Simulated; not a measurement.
# CH6GaN: vertical energies of changing the electron count, by script

What does it cost to change the electron count of CH6GaN? Wanted for CH6GaN: vertical energies of changing the electron count. SMILES: [CH3][GaH][NH2].

All numbers are computed with an electronic-structure code through its Python package. Level of theory: CCSD(T)/6-31G*.

## Step 1: Starting point

Bond lengths: C1–Ga2 2.018 Å, Ga2–N3 1.813 Å, C1–H4 1.093 Å, C1–H5 1.092 Å, C1–H6 1.094 Å, Ga2–H7 1.561 Å, N3–H8 1.013 Å, N3–H9 1.014 Å. Angles: C1–Ga2–N3 121.1°, C1–Ga2–H7 126.8°, N3–Ga2–H7 112.1°, Ga2–C1–H4 111.2°, Ga2–C1–H5 112.3°, Ga2–C1–H6 108.9°, H4–C1–H5 107.6°, H4–C1–H6 108.0°, H5–C1–H6 108.7°, Ga2–N3–H8 125.8°, Ga2–N3–H9 125.7°, H8–N3–H9 108.4°.

No structure file is read: the coordinates are typed or built in the script.

## Step 2: The code

The input, run_ip.py:

```python
'''Vertical ionisation energy of CH6GaN.'''

import dft as az


def energy_of(molecule, charge=0, unpaired=0):
    calc = molecule.calculation().basis(gaussian='6-31G*').correlation('CCSD(T)')
    if charge:
        calc = calc.charge(charge)
    if unpaired:
        calc = calc.spin('collinear', total=unpaired)
    return calc.run(threads=1).report['free_energy_ev']


def main() -> None:
    geometry_ang = [
        ('C', (-0.27166, 0.98362, -1.17492)),
        ('Ga', (0.54835, -0.48542, -0.06125)),
        ('N', (-0.08687, -0.87188, 1.59242)),
        ('H', (-0.99174, 0.58061, -1.89128)),
        ('H', (0.47752, 1.54429, -1.73837)),
        ('H', (-0.8025, 1.67512, -0.51465)),
        ('H', (1.74575, -1.40397, -0.45911)),
        ('H', (0.24572, -1.61296, 2.19728)),
        ('H', (-0.86457, -0.40942, 2.04987)),
    ]
    mol = az.Crystal.molecule()
    for symbol, xyz in geometry_ang:
        mol = mol.atom(symbol, xyz)

    # total-energy differences at one geometry
    parent = energy_of(mol, 0, 0)
    cation = energy_of(mol, 1, 1)
    print(f'E(N)   = {parent:.5f} eV')
    print(f'E(N-1) = {cation:.5f} eV  (1 unpaired)')
    print(f'vertical ionisation energy {cation - parent:.3f} eV')


if __name__ == '__main__':
    main()
```

## Step 3: The run

Run with:

```console
> python run_ip.py
```

Standard output:

```text
E(N)   = -54949.46401 eV
E(N-1) = -54940.42292 eV  (1 unpaired)
vertical ionisation energy 9.041 eV
```

It took 47 s on 1 thread of Arm Neoverse V2, shared host; peak memory 0.49 GiB.

## Step 4: The runs side by side

The 2 runs, in the order started:

| run | system | unpaired or total moment | energy (eV) | <S²> | iterations in all | CPU time (s) |
| --- | --- | --- | --- | --- | --- | --- |
| 1 | CH6GaN | not set | -54949.4640 | 0.00 | 18 | 4.8 |
| 2 | CH6GaN, charge +1 | 1 | -54940.4229 | 0.76 | 413 | 42 |

Totals carry meaning only in balanced differences at one level of theory.

## Step 5: What came out

| quantity | value |
| --- | --- |
| vertical ionisation energy | 9.041 eV |
| runs compared | 2 |

The ionisation energy is a difference of two total energies at the neutral geometry. At this unrelaxed geometry removing an electron costs 9.04 eV. The geometry is a force-field or estimated start, not a minimum of this method, and the basis set is short of its limit. All parts are taken at fixed geometry, without zero-point energy. At an unrelaxed start these energies can be a whole eV from those at the minimum, and a small affinity can change sign.
